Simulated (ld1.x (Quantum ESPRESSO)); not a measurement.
# Pseudopotential generation for Zn: RRKJ, PBE

Task: generate the file, and judge it by its errors in other configurations, its logarithmic derivatives, its ghosts and its cutoff.

Method: ld1.x (Quantum ESPRESSO) 7.5, PBE, scalar-relativistic.

## 1. The atom and the settings

Typed settings, in words:

- element: zinc (Zn, Z = 30)
- type: norm-conserving RRKJ (Kleinman–Bylander form)
- frozen core: [Ar]
- valence charge: 12
- reference configuration: 3d10 4s2 4p0
- partial waves: 4s (bound): rc 2.10 bohr; 4p (bound, empty): rc 3.50 bohr; 3d (bound): rc 0.80 bohr; 4f channel at 0.45 Ry: rc 3.60 bohr
- local potential: all-electron potential smoothed inside 0.65 bohr (lloc = -1)
- core correction: a·sin(br)/r model core inside 0.65 bohr

The nodes and maxima of the atom's own shells, from an earlier all-electron run, set the scale for the radii.

All-electron outer shells of the reference configuration (PBE, scalar-relativistic, ld1.x):

| shell | level (eV) | outermost node (bohr) | outermost maximum (bohr) |
| --- | --- | --- | --- |
| 3s | -129.23 | 0.28 | 0.59 |
| 3p | -83.40 | 0.25 | 0.59 |
| 3d | -10.14 | – | 0.57 |
| 4s | -5.98 | 0.85 | 2.09 |
| 4p | -1.12 | 0.92 | 3.08 |

## 2. The generation run

Contents of Zn.in:

```
 &input
   title='Zn', zed=30., rel=1, dft='PBE', iswitch=3,
   config='[Ar] 3d10 4s2 4p0 4f-2',
   nld=4, rlderiv=3.90, eminld=-3.0, emaxld=5.0, deld=0.02
 /
 &inputp
   pseudotype=2, tm=.false., rho0=0.02, lloc=-1, rcloc=0.65,
   nlcc=.true., rcore=0.65,
   file_pseudopw='Zn.UPF', file_wfcaegen='ae.wfc', file_wfcncgen='nc.wfc', file_beta='beta', file_chi='chi'
 /
4
4S  1  0   2.00   0.00  2.10  2.10  0.0
4P  2  1   0.00   0.00  3.50  3.50  0.0
3D  3  2  10.00   0.00  0.80  0.80  0.0
4F  4  3  -2.00   0.45  3.60  3.60  0.0
 &test
   configts(1)='3d10 4s2 4p0'
 /
```

Launch:

```
$ ld1.x < Zn.in > Zn.out
```

The output, Zn.out (without the banner and most projector matrices):

```text
     Program LD1 v.7.5
     --------------------------- All-electron run ----------------------------

     Zn
     scalar relativistic calculation

     atomic number is 30.00
     dft =PBE   lsd =0 sic =0 latt =0  beta=0.20 tr2=1.0E-14
     Exchange-correlation= PBE
                           (   1   4   3   4   0   0   0)
     mesh =1201 r(mesh) =  99.36527 a.u. xmin = -7.00 dx = 0.01250
     1 Ry =  13.60569312 eV, c = 137.03599908

     n l     nl                  e(Ry)          e(Ha)          e(eV)
     1 0     1S 1( 2.00)      -700.1289      -350.0645     -9525.7391
     2 0     2S 1( 2.00)       -85.1358       -42.5679     -1158.3320
     2 1     2P 1( 6.00)       -73.7947       -36.8974     -1004.0284
     3 0     3S 1( 2.00)        -9.4984        -4.7492      -129.2320
     3 1     3P 1( 6.00)        -6.1299        -3.0650       -83.4022
     3 2     3D 1(10.00)        -0.7453        -0.3726       -10.1401
     4 0     4S 1( 2.00)        -0.4394        -0.2197        -5.9784
     4 1     4P 1( 0.00)        -0.0820        -0.0410        -1.1157

     final scf error:  2.0E-15 reached in  27 iterations

     Etot =   -3592.040867 Ry,   -1796.020433 Ha,  -48872.205716 eV

     Ekin =    3649.231452 Ry,    1824.615726 Ha,   49650.323265 eV
     Encl =   -8655.752198 Ry,   -4327.876099 Ha, -117767.508157 eV
     Eh   =    1557.506062 Ry,     778.753031 Ha,   21190.949512 eV
     Exc  =    -143.026182 Ry,     -71.513091 Ha,   -1945.970336 eV

     normalization and overlap integrals

     s(1S/1S) =  1.000000  <r> =   0.0503  <r2> =    0.0034  r(max) =   0.0329
     s(2S/2S) =  1.000000  <r> =   0.2262  <r2> =    0.0604  r(max) =   0.1894
     s(2P/2P) =  1.000000  <r> =   0.1983  <r2> =    0.0482  r(max) =   0.1513
     s(3S/3S) =  1.000000  <r> =   0.6810  <r2> =    0.5360  r(max) =   0.5908
     s(3P/3P) =  1.000000  <r> =   0.7133  <r2> =    0.6015  r(max) =   0.5908
     s(3D/3D) =  1.000000  <r> =   0.9115  <r2> =    1.1324  r(max) =   0.5691
     s(4S/4S) =  1.000000  <r> =   2.6547  <r2> =    8.2934  r(max) =   2.0882
     s(4P/4P) =  1.000000  <r> =   4.3426  <r2> =   23.2889  r(max) =   3.0765

     ------------------------ End of All-electron run ------------------------

     --------------------- Generating NC pseudopotential ---------------------

      Generating local potential from pseudized AE potential:
      Matching radius rcloc =   0.6500

      Local pseudo, rcloc= 0.653 Estimated cut-off energy=    57.83 Ry

      Computing core charge for nlcc:

       r > 0.65 : true rho core
       r < 0.65 : rho core = a sin(br)/r    a=  25.74  b=   3.45

      Integrated core pseudo-charge :   8.98

      Wfc   4S  rcut= 2.114  Estimated cut-off energy=        9.96 Ry
      Using 4 Bessel functions for this wfc, rho(0) = 0.020
      This function has    0 nodes for 0 < r <    2.114

      Wfc   4P  rcut= 3.486  Estimated cut-off energy=       14.36 Ry
      This function has    0 nodes for 0 < r <    3.486

      Wfc   3D  rcut= 0.798  Estimated cut-off energy=      364.56 Ry
      This function has    0 nodes for 0 < r <    0.798

      Wfc   4F  rcut= 3.574  Estimated cut-off energy=       21.97 Ry
      This function has    0 nodes for 0 < r <    3.574

     ------------------- End of pseudopotential generation -------------------

     [... the all-electron block is printed once more ...]


     Computing logarithmic derivative in   3.87704
     Computing logarithmic derivative in   3.87704
     Computing the partial wave expansion
     R is outside the sphere for l=    0 j= 0.00
     R is outside the sphere for l=    1 j= 0.00
     R is outside the sphere for l=    2 j= 0.00
     R is outside the sphere for l=    3 j= 0.00

     ---------------------- Testing the pseudopotential ----------------------

     Zn
     scalar relativistic calculation

     atomic number is 30.00   valence charge is 12.00
     dft =PBE   lsd =0 sic =0 latt =0  beta=0.20 tr2=1.0E-14
     mesh =1201 r(mesh) =  99.36527 xmin = -7.00 dx = 0.01250

     n l     nl             e AE (Ry)        e PS (Ry)    De AE-PS (Ry)
     3 2     3D   1(10.00)       -0.74529       -0.74529        0.00000
     1 0     4S   1( 2.00)       -0.43941       -0.43941        0.00000
     2 1     4P   1( 0.00)       -0.08200       -0.08200        0.00000

     eps = 8.5E-15  iter =  4

     Etot =   -3592.040867 Ry,   -1796.020433 Ha,  -48872.205716 eV
     Etotps =  -146.398999 Ry,     -73.199499 Ha,   -1991.859854 eV

     Ekin =     199.072546 Ry,      99.536273 Ha,    2708.519964 eV
     Encl =    -397.041588 Ry,    -198.520794 Ha,   -5402.025998 eV
     Ehrt =     121.849763 Ry,      60.924881 Ha,    1657.850479 eV
     Ecxc =     -45.392840 Ry,     -22.696420 Ha,    -617.601051 eV
     (Ecc =     -19.048279 Ry,      -9.524139 Ha,    -259.165036 eV)
     Epseu=     -24.886880 Ry,     -12.443440 Ha,    -338.603248 eV

     ---------------------- End of pseudopotential test ----------------------
```

Wall time 1.5 s (1 thread of Neoverse-V1, shared host). (Generation and the later configuration tests together.)

Partial waves on a coarse radial grid (AE all-electron, PS pseudo):

```
r (bohr)    4s AE   4s PS
   0.180   0.1547  0.0611
   0.360  -0.1690  0.1087
   0.540  -0.2734  0.1422
   0.720  -0.1418  0.1759
   0.900   0.0621  0.2289
   1.080   0.2545  0.3105
   1.260   0.4080  0.4122
   1.440   0.5191  0.5125
   1.620   0.5930  0.5903
   1.800   0.6366  0.6369
   1.980   0.6565  0.6567
   2.160   0.6585  0.6585
   2.340   0.6471  0.6471
   2.520   0.6261  0.6261
   2.700   0.5984  0.5984
   2.880   0.5663  0.5663
   3.060   0.5317  0.5317
   3.240   0.4958  0.4958
   3.420   0.4599  0.4599
   3.600   0.4246  0.4246
   3.780   0.3905  0.3905
   3.960   0.3580  0.3580
   4.140   0.3273  0.3273
   4.320   0.2985  0.2985
   4.500   0.2717  0.2717
   4.680   0.2468  0.2468
```

## 3. Transferability test

Contents of Zn.test.in:

```
 &input
   title='Zn', zed=30., rel=1, dft='PBE', iswitch=2,
   config='[Ar] 3d10 4s2 4p0 4f-2'
 /
 &test
   file_pseudo='Zn.UPF', nconf=8,
   configts(1)='3d10 4s2 4p0',
   configts(2)='3d10 4s1 4p0',
   configts(3)='3d10 4s0 4p0',
   configts(4)='3d9 4s0 4p0',
   configts(5)='3d9 4s2 4p1',
   configts(6)='3d10 4s0 4p1',
   configts(7)='3d8 4s0 4p0',
   configts(8)='3d10 4s1.5 4p0'
 /
```

Launch:

```
$ ld1.x < Zn.test.in > Zn.test.out
```

Zn.test.out, the pseudopotential blocks, each with the warnings that came before it:

```text
     ---------------------- Testing the pseudopotential ----------------------

     Zn
     scalar relativistic calculation

     atomic number is 30.00   valence charge is 12.00
     dft =PBE   lsd =0 sic =0 latt =0  beta=0.20 tr2=1.0E-14
     mesh =1201 r(mesh) =  99.36527 xmin = -7.00 dx = 0.01250

     n l     nl             e AE (Ry)        e PS (Ry)    De AE-PS (Ry)
     3 2     3D   1(10.00)       -0.74529       -0.74529        0.00000
     1 0     4S   1( 2.00)       -0.43941       -0.43941        0.00000
     2 1     4P   1( 0.00)       -0.08200       -0.08200        0.00000

     eps = 7.7E-15  iter = 17

     Etot =   -3592.040867 Ry,   -1796.020433 Ha,  -48872.205716 eV
     Etotps =  -146.398999 Ry,     -73.199500 Ha,   -1991.859855 eV

     Ekin =     199.072546 Ry,      99.536273 Ha,    2708.519967 eV
     Encl =    -397.041588 Ry,    -198.520794 Ha,   -5402.025999 eV
     Ehrt =     121.849763 Ry,      60.924881 Ha,    1657.850478 eV
     Ecxc =     -45.392840 Ry,     -22.696420 Ha,    -617.601051 eV
     (Ecc =     -19.048279 Ry,      -9.524139 Ha,    -259.165036 eV)
     Epseu=     -24.886880 Ry,     -12.443440 Ha,    -338.603249 eV

     ---------------------- End of pseudopotential test ----------------------

     ---------------------- Testing the pseudopotential ----------------------

     Zn
     [...]
     n l     nl             e AE (Ry)        e PS (Ry)    De AE-PS (Ry)
     3 2     3D   1(10.00)       -1.45234       -1.44878       -0.00356
     1 0     4S   1( 1.00)       -1.02881       -1.02975        0.00094
     2 1     4P   1( 0.00)       -0.57164       -0.57243        0.00079

     eps = 1.3E-15  iter = 18

     Etot =   -3591.314101 Ry,   -1795.657050 Ha,  -48862.317563 eV
     Etotps =  -145.671809 Ry,     -72.835905 Ha,   -1981.965934 eV
     dEtot_ae =       0.726766 Ry
     dEtot_ps =       0.727190 Ry,   Delta E=      -0.000424 Ry

     [...]
     ---------------------- End of pseudopotential test ----------------------

     Warning: n=2, l=1 expected 0 nodes, found 1
     ---------------------- Testing the pseudopotential ----------------------

     Zn
     [...]
     n l     nl             e AE (Ry)        e PS (Ry)    De AE-PS (Ry)
     3 2     3D   1(10.00)       -2.26787       -2.26255       -0.00532  !
     1 0     4S   1( 0.00)       -1.69262       -1.69733        0.00471
     2 1     4P   1( 0.00)       -1.15083       -1.20762        0.05680  !

     eps = 7.2E-15  iter = 15

     Etot =   -3589.958585 Ry,   -1794.979293 Ha,  -48843.874834 eV
     Etotps =  -144.313704 Ry,     -72.156852 Ha,   -1963.487974 eV
     dEtot_ae =       2.082281 Ry
     dEtot_ps =       2.085295 Ry,   Delta E=      -0.003013 Ry

     [...]
     ---------------------- End of pseudopotential test ----------------------

     ---------------------- Testing the pseudopotential ----------------------

     Zn
     [...]
     n l     nl             e AE (Ry)        e PS (Ry)    De AE-PS (Ry)
     3 2     3D   1( 9.00)       -3.72772       -3.75052        0.02281  !
     1 0     4S   1( 0.00)       -2.61361       -2.62817        0.01456  !
     2 1     4P   1( 0.00)       -1.95828       -1.95828        0.00000

     eps = 1.1E-15  iter = 17

     Etot =   -3586.979404 Ry,   -1793.489702 Ha,  -48803.341013 eV
     Etotps =  -141.328093 Ry,     -70.664046 Ha,   -1922.866657 eV
     dEtot_ae =       5.061462 Ry
     dEtot_ps =       5.070907 Ry,   Delta E=      -0.009444 Ry

     [...]
     ---------------------- End of pseudopotential test ----------------------

     BEWARE! Errors in PS-KS equations
     Warning: n=1, l=0 expected 0 nodes, found 1
     ---------------------- Testing the pseudopotential ----------------------

     Zn
     [...]
     n l     nl             e AE (Ry)        e PS (Ry)    De AE-PS (Ry)
     3 2     3D   1( 9.00)       -1.33743       -1.94547        0.60805  !
     1 0     4S   1( 2.00)       -0.63629       -1.16395        0.52766  !
     2 1     4P   1( 1.00)       -0.19071       -0.19071        0.00000

     eps = 4.5E-15  iter = 25

     Etot =   -3591.140966 Ry,   -1795.570483 Ha,  -48859.961944 eV
     Etotps =  -145.268506 Ry,     -72.634253 Ha,   -1976.478706 eV
     dEtot_ae =       0.899901 Ry
     dEtot_ps =       1.130494 Ry,   Delta E=      -0.230593 Ry

     [...]
     ---------------------- End of pseudopotential test ----------------------

     ---------------------- Testing the pseudopotential ----------------------

     Zn
     [...]
     n l     nl             e AE (Ry)        e PS (Ry)    De AE-PS (Ry)
     3 2     3D   1(10.00)       -1.58374       -1.57999       -0.00375
     1 0     4S   1( 0.00)       -1.11084       -1.11178        0.00094
     2 1     4P   1( 1.00)       -0.63824       -0.63920        0.00097

     eps = 6.3E-15  iter = 16

     Etot =   -3590.849298 Ry,   -1795.424649 Ha,  -48855.993599 eV
     Etotps =  -145.206914 Ry,     -72.603457 Ha,   -1975.640710 eV
     dEtot_ae =       1.191569 Ry
     dEtot_ps =       1.192085 Ry,   Delta E=      -0.000517 Ry

     [...]
     ---------------------- End of pseudopotential test ----------------------

     ---------------------- Testing the pseudopotential ----------------------

     Zn
     [...]
     n l     nl             e AE (Ry)        e PS (Ry)    De AE-PS (Ry)
     3 2     3D   1( 8.00)       -5.39104       -5.47531        0.08426  !
     1 0     4S   1( 0.00)       -3.64200       -3.64200        0.00000
     2 1     4P   1( 0.00)       -2.88474       -2.88474        0.00000

     eps = 8.5E-15  iter = 19

     Etot =   -3582.436132 Ry,   -1791.218066 Ha,  -48741.526649 eV
     Etotps =  -136.733867 Ry,     -68.366933 Ha,   -1860.359032 eV
     dEtot_ae =       9.604734 Ry
     dEtot_ps =       9.665132 Ry,   Delta E=      -0.060398 Ry

     [...]
     ---------------------- End of pseudopotential test ----------------------

     ---------------------- Testing the pseudopotential ----------------------

     Zn
     [...]
     n l     nl             e AE (Ry)        e PS (Ry)    De AE-PS (Ry)
     3 2     3D   1(10.00)       -1.08333       -1.08157       -0.00176
     1 0     4S   1( 1.50)       -0.72323       -0.72350        0.00027
     2 1     4P   1( 0.00)       -0.31180       -0.31197        0.00017

     eps = 7.2E-15  iter = 18

     Etot =   -3591.751244 Ry,   -1795.875622 Ha,  -48868.265197 eV
     Etotps =  -146.109293 Ry,     -73.054646 Ha,   -1987.918203 eV
     dEtot_ae =       0.289623 Ry
     dEtot_ps =       0.289706 Ry,   Delta E=      -0.000083 Ry

     [...]
     ---------------------- End of pseudopotential test ----------------------
```

1 test gave no usable energy difference (3d9 4s2 4p1).

The tests as a table, with energies relative to 3d10 4s2 4p0. A star marks tests that logged a warning.

| valence configuration | charge | ΔE all-electron (eV) | error AE − PS (meV) |
| --- | --- | --- | --- |
| 3d10 4s1 4p0 | +1 | 9.888 | -5.8 |
| 3d10 4s0 4p0 * | +2 | 28.331 | -41 |
| 3d9 4s0 4p0 | +3 | 68.865 | -128 |
| 3d10 4s0 4p1 | +1 | 16.212 | -7.0 |
| 3d8 4s0 4p0 | +4 | 130.679 | -822 |
| 3d10 4s1.5 4p0 | +0.5 | 3.941 | -1.1 |

## 4. Scattering by logarithmic derivatives

Taken from the files of the generation run. The phase is arctan(r·u′/u) with u = r·R, unwrapped, with energies in Ry. A pole is an energy at which the radial function vanishes at the test radius. The pseudo phase is shifted by a multiple of π to meet the all-electron one at the reference energy. Levels narrower than the energy grid can be missing from the poles. The last column is the largest difference on the grid between −1 and +1 Ry.

| channel | radius (bohr) | reference (Ry) | poles AE | poles PS | window around the reference with phases within 0.05 rad (Ry) | largest difference near zero (rad) |
| --- | --- | --- | --- | --- | --- | --- |
| s | 3.88 | -0.44 | -0.21, 2.68 | -0.21, 2.33, 4.24 | below 0.8 | 0.074 |
| p | 3.88 | -0.08 | 0.44, 3.40 | 0.43, 3.22 | below 1.4 | 0.003 |
| d | 3.88 | -0.75 | -0.74, 1.55, 4.76 | -0.74, 1.55, 4.77 | the whole range | 0.002 |
| f | 3.88 | 0.45 | 2.41 | 2.50 | below 3.0 | 0.000 |

Phases (rad) along the scan:

```
E (Ry)    s AE    s PS    f AE    f PS
 -3.00   1.413   1.413   1.435   1.435
 -2.52   1.396   1.396   1.426   1.426
 -2.04   1.371   1.371   1.413   1.413
 -1.56   1.331   1.331   1.398   1.398
 -1.08   1.240   1.240   1.376   1.376
 -0.60   0.452   0.451   1.345   1.345
 -0.12  -1.635  -1.636   1.293   1.293
  0.36  -1.857  -1.862   1.189   1.189
  0.84  -2.363  -2.438   0.859   0.860
  1.32  -4.133  -4.235  -0.700  -0.689
  1.80  -4.536  -4.581  -1.372  -1.362
  2.28  -4.655  -4.702  -1.541  -1.526
  2.76  -4.722  -4.811  -1.642  -1.613
  3.24  -4.777  -5.465  -1.770  -1.689
  3.72  -4.845  -7.726  -2.269  -1.795
  4.20  -4.975  -7.848  -4.290  -2.057
  4.68  -5.595  -7.916  -4.571  -3.393
```

## 5. Cutoff and ghost test in a Bessel basis

This step uses the generator's waves and projectors in a separate script. Basis: spherical Bessel functions vanishing at 20 bohr, q² up to the cutoff; potential fixed at the reference.

All-electron valence levels (Ry): 4s -0.4394, 4p -0.0820, 3d -0.7453. The lowest levels of each channel (Ry) by cutoff; the last column sums, over occupied levels, occupation times the distance from the level at 400 Ry. A positive value at high cutoff is not a bound level.

```
cutoff (Ry)      s #1     s #2     p #1     p #2     d #1    f #1  Σ f·Δε (mRy)
          8   -0.4525   0.0045  -0.0819   0.0509   0.0655  0.1145        8135.4
         15   -2.7773  -0.3702  -0.0820   0.0509   0.0654  0.1145        8246.3
         25  -10.6273  -0.4323  -0.0820   0.0508   0.0652  0.1145        8120.7
         40  -17.8231  -0.4394  -1.8959  -0.0820   0.0650  0.1145        8103.7
         55  -21.0051  -0.4394  -4.1507  -0.0820   0.0645  0.1145        8099.5
         90  -24.1839  -0.4394  -6.8605  -0.0820   0.0504  0.1145        7958.0
        120  -25.0608  -0.4394  -7.7799  -0.0820  -0.2345  0.1145        5109.0
        180  -25.5133  -0.4394  -8.2054  -0.0820  -0.6763  0.1145         690.6
        260  -25.5702  -0.4394  -8.2740  -0.0820  -0.7448  0.1145           6.4
        400  -25.5741  -0.4394  -8.2782  -0.0820  -0.7454  0.1145           0.0
```

The sum stays within 10 mRy from 260 Ry and within 1 mRy only somewhere over 300 Ry. The sum leaves out empty levels, which can need more. Ghost test: ghost states, bound below the all-electron valence or empty levels of the same l: s at -348.0 eV, p at -112.6 eV.

## 6. Summary of results

```
                                                quantity                                        value
               cutoffs for 10 and 1 mRy, occupied levels                       260 Ry and over 300 Ry
                                            bound ghosts             s at -347.95 eV, p at -112.63 eV
                            largest test error (AE − PS)  -822 meV, for 3d8 4s0 4p0 (1 test unsolved)
largest phase difference near zero energy, channels read                                    0.074 rad
```

What this shows: It has a bound ghost (s, p), a state that the atom doesn't have, and that rules the file out. The worst unpolarised test, 3d8 4s0 4p0, is off by 822 meV on 130.7 eV; by total energies transferability rates as poor. That test lies far up in energy; among those under 40 eV, nearer to bonding, the largest error is 41 meV. Of the tests 1 gave no usable energy difference, which is a warning in itself. It counts as very hard, with 260 Ry needed at the looser tolerance. The tighter tolerance needs over 300 Ry, and converged work needs a cutoff nearer that. The slowest occupied level is 3d: taken alone it needs 260 Ry to come within 1 mRy, against 35 Ry for 4s. These are tests on the free atom; a crystal test is still owed.
